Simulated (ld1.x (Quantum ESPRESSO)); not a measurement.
# A PAW potential for Al, from input to tests

Do these settings give a usable potential? It is generated, then checked for transferability, scattering, ghosts and hardness.

Method: ld1.x (Quantum ESPRESSO) 7.5, PBE, scalar-relativistic.

### 1 Settings

Typed settings, in words:

| Quantity | Value |
| --- | --- |
| element | aluminium (Al, Z = 13) |
| type | PAW |
| frozen core | [He] |
| valence charge | 11 |
| reference configuration | 2s2 2p6 3s2 3p1 |
| partial waves | 2s (bound): rcut 0.90, rcutus 1.25 bohr; 3s (bound): rcut 0.90, rcutus 1.25 bohr; 2p (bound): rcut 0.95, rcutus 1.20 bohr; 3p (bound): rcut 0.95, rcutus 1.20 bohr; 3d channel at 0.5 Ry: rcut 1.00, rcutus 1.15 bohr; 3d channel at 1.2 Ry: rcut 1.00, rcutus 1.15 bohr |
| local potential | all-electron potential smoothed inside 1.10 bohr (lloc = -1) |
| core correction | not asked for |
| augmentation charge | PSQ, inside the norm-conserving radii |

The nodes and maxima of the atom's own shells, from an earlier all-electron run, set the scale for the radii.

All-electron outer shells of the reference configuration (PBE, scalar-relativistic, ld1.x):

```csv
shell,level (eV),outermost node (bohr),outermost maximum (bohr)
1s,-1511.14,–,0.08
2s,-108.17,0.16,0.50
2p,-69.64,–,0.43
3s,-7.75,0.80,2.09
3p,-2.71,0.82,2.64
```

### 2 Generation

Input file Al.in:

```
 &input
   title='Al', zed=13., rel=1, dft='PBE', iswitch=3,
   config='[Ne] 3s2 3p1 3d-2',
   nld=3, rlderiv=1.35, eminld=-10.0, emaxld=5.0, deld=0.04
 /
 &inputp
   pseudotype=3, lpaw=.true., tm=.true., lloc=-1, rcloc=1.10,
   nlcc=.false.,
   which_augfun='PSQ', rmatch_augfun_nc=.true.,
   file_pseudopw='Al.UPF', file_wfcaegen='ae.wfc', file_wfcncgen='nc.wfc', file_beta='beta', file_chi='chi', file_wfcusgen='us.wfc'
 /
6
2S  1  0   2.00   0.00  0.90  1.25  0.0
3S  2  0   2.00   0.00  0.90  1.25  0.0
2P  2  1   6.00   0.00  0.95  1.20  0.0
3P  3  1   1.00   0.00  0.95  1.20  0.0
3D  3  2  -2.00   0.50  1.00  1.15  0.0
3D  3  2  -2.00   1.20  1.00  1.15  0.0
 &test
   configts(1)='2s2 2p6 3s2 3p1'
 /
```

Run with:

```
$ ld1.x < Al.in > Al.out
```

The output, Al.out (without the banner and most projector matrices):

```text
     Program LD1 v.7.5
     --------------------------- All-electron run ----------------------------

     Al
     scalar relativistic calculation

     atomic number is 13.00
     dft =PBE   lsd =0 sic =0 latt =0  beta=0.20 tr2=1.0E-14
     Exchange-correlation= PBE
                           (   1   4   3   4   0   0   0)
     mesh =1135 r(mesh) = 100.48924 a.u. xmin = -7.00 dx = 0.01250
     1 Ry =  13.60569312 eV, c = 137.03599908

     n l     nl                  e(Ry)          e(Ha)          e(eV)
     1 0     1S 1( 2.00)      -111.0670       -55.5335     -1511.1441
     2 0     2S 1( 2.00)        -7.9500        -3.9750      -108.1651
     2 1     2P 1( 6.00)        -5.1187        -2.5593       -69.6432
     3 0     3S 1( 2.00)        -0.5698        -0.2849        -7.7529
     3 1     3P 1( 1.00)        -0.1993        -0.0997        -2.7121

     final scf error:  7.9E-15 reached in  23 iterations

     Etot =    -485.370441 Ry,    -242.685221 Ha,   -6603.801277 eV

     Ekin =     486.252059 Ry,     243.126029 Ha,    6615.796290 eV
     Encl =   -1160.737048 Ry,    -580.368524 Ha,  -15792.632076 eV
     Eh   =     225.977757 Ry,     112.988878 Ha,    3074.584008 eV
     Exc  =     -36.863208 Ry,     -18.431604 Ha,    -501.549499 eV

     normalization and overlap integrals

     s(1S/1S) =  1.000000  <r> =   0.1202  <r2> =    0.0195  r(max) =   0.0779
     s(2S/2S) =  1.000000  <r> =   0.6261  <r2> =    0.4701  r(max) =   0.4954
     s(2P/2P) =  1.000000  <r> =   0.6034  <r2> =    0.4632  r(max) =   0.4264
     s(3S/3S) =  1.000000  <r> =   2.5429  <r2> =    7.5539  r(max) =   2.0856
     s(3P/3P) =  1.000000  <r> =   3.4481  <r2> =   14.3562  r(max) =   2.6447

     ------------------------ End of All-electron run ------------------------

     --------------------- Generating PAW atomic setup --------------------

      Generating local potential from pseudized AE potential:
      Matching radius rcloc =   1.1000

      Local pseudo, rcloc= 1.089 Estimated cut-off energy=    20.23 Ry

      Computing core charge for PAW:

       r > 0.17 : true rho core
       r < 0.17 : rho core = a sin(br)/r    a=  59.04  b=  14.47

      Integrated core pseudo-charge :   1.13
      Wfc-us  2S rcutus= 1.265  Estimated cut-off energy=    34.14 Ry
      Wfc-us  3S rcutus= 1.265  Estimated cut-off energy=    72.13 Ry
      Wfc-us  2P rcutus= 1.203  Estimated cut-off energy=    57.81 Ry
      Wfc-us  3P rcutus= 1.203  Estimated cut-off energy=   112.26 Ry
      Wfc-us  3D rcutus= 1.145  Estimated cut-off energy=    79.43 Ry
      Wfc-us  3D rcutus= 1.145  Estimated cut-off energy=    80.20 Ry

     Required augmentation: PSQ   radius:    1.250000

     Q pseudized with Bessel functions
     Expected ecutrho=     403.2359 due to l1=  2   l2=  2

     Estimated PAW energy = -178.406428 Ryd

     The PAW screened D coefficients
    -3.46151     1.09530     0.00000     0.00000     0.00000     0.00000
     1.09530     0.03962     0.00000     0.00000     0.00000     0.00000
     0.00000     0.00000    -5.24413    -0.85179     0.00000     0.00000
     0.00000     0.00000    -0.85179    -1.20977     0.00000     0.00000
     0.00000     0.00000     0.00000     0.00000    -0.11802    -0.12249
     0.00000     0.00000     0.00000     0.00000    -0.12249    -0.12673

     The PAW descreened D coefficients (US)
    -0.24110    -1.24712     0.00000     0.00000     0.00000     0.00000
    -1.24712    -6.18299     0.00000     0.00000     0.00000     0.00000
     0.00000     0.00000     1.72824    -0.97770     0.00000     0.00000
     0.00000     0.00000    -0.97770    -2.31205     0.00000     0.00000
     0.00000     0.00000     0.00000     0.00000    -0.04577    -0.04634
     0.00000     0.00000     0.00000     0.00000    -0.04634    -0.04636

     ------------------- End of pseudopotential generation -------------------

     [... the all-electron block is printed once more ...]


     Computing logarithmic derivative in   1.35503
     Computing logarithmic derivative in   1.35503
     Computing the partial wave expansion
     R is outside the sphere for l=    0 j= 0.00
     R is outside the sphere for l=    0 j= 0.00
     R is outside the sphere for l=    1 j= 0.00
     R is outside the sphere for l=    1 j= 0.00
     R is outside the sphere for l=    2 j= 0.00
     R is outside the sphere for l=    2 j= 0.00

     ---------------------- Testing the pseudopotential ----------------------

     Al
     scalar relativistic calculation

     atomic number is 13.00   valence charge is 11.00
     dft = SLA  PW   PBX  PBC   lsd =0 sic =0 latt =0  beta=0.20 tr2=1.0E-14
     mesh =1135 r(mesh) = 100.48924 xmin = -7.00 dx = 0.01250

     n l     nl             e AE (Ry)        e PS (Ry)    De AE-PS (Ry)
     1 0     2S   1( 2.00)       -7.94999       -7.94983       -0.00016
     2 1     2P   1( 6.00)       -5.11868       -5.11851       -0.00017
     2 0     3S   1( 2.00)       -0.56982       -0.56982       -0.00000
     3 1     3P   1( 1.00)       -0.19934       -0.19933       -0.00001

     eps = 8.6E-15  iter = 15

     Etot =    -485.370441 Ry,    -242.685221 Ha,   -6603.801277 eV
     Etotps =  -178.406403 Ry,     -89.203201 Ha,   -2427.342770 eV

     Ekin =     167.671589 Ry,      83.835795 Ha,    2281.288191 eV
     Encl =    -429.612463 Ry,    -214.806232 Ha,   -5845.175336 eV
     Ehrt =     120.397885 Ry,      60.198942 Ha,    1638.096675 eV
     Ecxc =     -36.863414 Ry,     -18.431707 Ha,    -501.552300 eV

     ---------------------- End of pseudopotential test ----------------------
```

It took 0.93 s on 1 thread of Neoverse-V1, shared host. (Generation and the later configuration tests together.)

All-electron and pseudo partial waves u(r) = r·R(r), from the program's wave files:

```
r (bohr)    2s AE   2s PS    3p AE    3p PS
   0.062  -0.5995  0.1798   0.0355   0.0201
   0.125  -0.3108  0.3562   0.0984   0.0780
   0.188   0.1870  0.5205   0.1541   0.1636
   0.250   0.6331  0.6650   0.1916   0.2604
   0.312   0.9637  0.7883   0.2108   0.3536
   0.375   1.1757  0.8886   0.2134   0.4291
   0.438   1.2826  0.9618   0.2024   0.4732
   0.500   1.3101  1.0065   0.1814   0.4796
   0.562   1.2834  1.0248   0.1531   0.4494
   0.625   1.2199  1.0181   0.1192   0.3866
   0.688   1.1344  0.9889   0.0818   0.3014
   0.750   1.0392  0.9418   0.0431   0.2071
   0.812   0.9401  0.8805   0.0036   0.1132
   0.875   0.8405  0.8082  -0.0367   0.0268
   0.938   0.7453  0.7303  -0.0764  -0.0459
   1.000   0.6578  0.6522  -0.1146  -0.1031
   1.062   0.5774  0.5761  -0.1514  -0.1487
   1.125   0.5035  0.5034  -0.1873  -0.1871
   1.188   0.4371  0.4372  -0.2216  -0.2216
   1.250   0.3791  0.3791  -0.2535  -0.2535
   1.312   0.3278  0.3278  -0.2836  -0.2836
   1.375   0.2821  0.2821  -0.3123  -0.3123
   1.438   0.2422  0.2422  -0.3393  -0.3393
   1.500   0.2081  0.2081  -0.3641  -0.3641
   1.562   0.1785  0.1785  -0.3872  -0.3872
   1.625   0.1526  0.1526  -0.4091  -0.4091
```

### 3 Testing the new file in other configurations

Input file Al.test.in:

```
 &input
   title='Al', zed=13., rel=1, dft='PBE', iswitch=2,
   config='[Ne] 3s2 3p1 3d-2'
 /
 &test
   file_pseudo='Al.UPF', nconf=8,
   configts(1)='2s2 2p6 3s2 3p1',
   configts(2)='2s2 2p6 3s2 3p0',
   configts(3)='2s2 2p6 3s1 3p0',
   configts(4)='2s2 2p6 3s0 3p0',
   configts(5)='2s2 2p6 3s0 3p3',
   configts(6)='2s2 2p6 3s2 3p0.5',
   configts(7)='2s2 2p6 3s2 3p1.3',
   configts(8)='2s2 2p6 3s1 3p2'
 /
```

Run with:

```
$ ld1.x < Al.test.in > Al.test.out
```

Al.test.out, the pseudopotential blocks:

```text
     ---------------------- Testing the pseudopotential ----------------------

     Al
     scalar relativistic calculation

     atomic number is 13.00   valence charge is 11.00
     dft =SLA  PW   PBX  PBC   lsd =0 sic =0 latt =0  beta=0.20 tr2=1.0E-14
     mesh =1135 r(mesh) = 100.48924 xmin = -7.00 dx = 0.01250

     n l     nl             e AE (Ry)        e PS (Ry)    De AE-PS (Ry)
     1 0     2S   1( 2.00)       -7.94999       -7.94983       -0.00016
     2 1     2P   1( 6.00)       -5.11868       -5.11851       -0.00017
     2 0     3S   1( 2.00)       -0.56982       -0.56982       -0.00000
     3 1     3P   1( 1.00)       -0.19934       -0.19933       -0.00001

     eps = 8.9E-15  iter = 15

     Etot =    -485.370441 Ry,    -242.685221 Ha,   -6603.801276 eV
     Etotps =  -178.406403 Ry,     -89.203201 Ha,   -2427.342770 eV

     Ekin =     167.671589 Ry,      83.835795 Ha,    2281.288191 eV
     Encl =    -429.612463 Ry,    -214.806232 Ha,   -5845.175336 eV
     Ehrt =     120.397885 Ry,      60.198942 Ha,    1638.096675 eV
     Ecxc =     -36.863414 Ry,     -18.431707 Ha,    -501.552300 eV

     ---------------------- End of pseudopotential test ----------------------
```

7 tests gave no usable energy difference (2s2 2p6 3s2 3p0; 2s2 2p6 3s1 3p0; 2s2 2p6 3s0 3p0; 2s2 2p6 3s0 3p3; others); the test run stopped with "negative rho".

### 4 Scattering by logarithmic derivatives

Taken from the files of the generation run. The phase is arctan(r·u′/u) with u = r·R, unwrapped, with energies in Ry. A pole is an energy at which the radial function vanishes at the test radius. The pseudo phase is shifted by a multiple of π to meet the all-electron one at the reference energy. Levels narrower than the energy grid can be missing from the poles. Left out: s, where the overlap operator is not positive , so their phases aren't trusted. The last column is the largest difference on the grid between −1 and +1 Ry.

```tsv
channel	radius (bohr)	reference (Ry)	poles AE	poles PS	window around the reference with phases within 0.05 rad (Ry)	largest difference near zero (rad)
p	1.35	-0.20	-4.63	-4.63	the whole range	0.000
d	1.35	0.50	none	none	the whole range	0.000
```

Phases (rad) along the scan:

```
E (Ry)    p AE    p PS    d AE    d PS
-10.00   1.301   1.301   1.349   1.349
 -9.52   1.290   1.289   1.344   1.343
 -9.04   1.277   1.276   1.338   1.338
 -8.56   1.260   1.260   1.333   1.333
 -8.08   1.240   1.240   1.327   1.327
 -7.60   1.213   1.212   1.320   1.320
 -7.12   1.173   1.173   1.313   1.313
 -6.64   1.108   1.107   1.306   1.306
 -6.16   0.968   0.967   1.297   1.297
 -5.68   0.471   0.470   1.288   1.288
 -5.20  -1.068  -1.067   1.278   1.278
 -4.72  -1.534  -1.534   1.267   1.267
 -4.24  -1.671  -1.671   1.255   1.255
 -3.76  -1.741  -1.741   1.241   1.241
 -3.28  -1.788  -1.788   1.226   1.226
 -2.80  -1.825  -1.825   1.208   1.208
 -2.32  -1.859  -1.859   1.188   1.188
 -1.84  -1.891  -1.891   1.164   1.164
 -1.36  -1.925  -1.925   1.136   1.136
 -0.88  -1.962  -1.962   1.102   1.102
 -0.40  -2.004  -2.004   1.061   1.061
  0.08  -2.053  -2.053   1.009   1.009
  0.56  -2.112  -2.113   0.943   0.943
  1.04  -2.187  -2.188   0.857   0.857
  1.52  -2.284  -2.285   0.739   0.739
  2.00  -2.413  -2.414   0.576   0.575
  2.48  -2.587  -2.591   0.347   0.347
  2.96  -2.820  -2.827   0.047   0.046
  3.44  -3.111  -3.123  -0.295  -0.296
  3.92  -3.425  -3.442  -0.610  -0.611
  4.40  -3.709  -3.728  -0.854  -0.856
  4.88  -3.934  -3.951  -1.032  -1.033
```

### 5 Plane-wave convergence, by spherical Bessel functions

This step uses the generator's waves and projectors in a separate script. Basis: spherical Bessel functions vanishing at 20 bohr, q² up to the cutoff; potential fixed at the reference.

No cutoffs are read. The overlap operator is not positive in s (lowest eigenvalue -0.249), so the test is not defined there. The ghost test is not conclusive.

### 6 Summary of results

| quantity | value |
| --- | --- |
| cutoffs | not determined |
| bound ghosts | not determined |
| configuration tests | no usable energy difference |
| largest phase difference near zero energy, channels read | 0.000 rad |
| lowest eigenvalue of the overlap (Bessel basis) | -0.249 (s) |
| density cutoff estimated by the generator | 403 Ry |

The overlap operator is not positive definite in s, so a plane-wave run would break down once the basis is large enough. The test run broke off, so later configurations gave nothing; no test gave an energy difference. No cutoffs are read. Ghosts could not be judged. Near zero energy the phases of the channels with partial waves that could be evaluated agree within 0.001 rad. These are tests on the free atom; a crystal test is still owed.
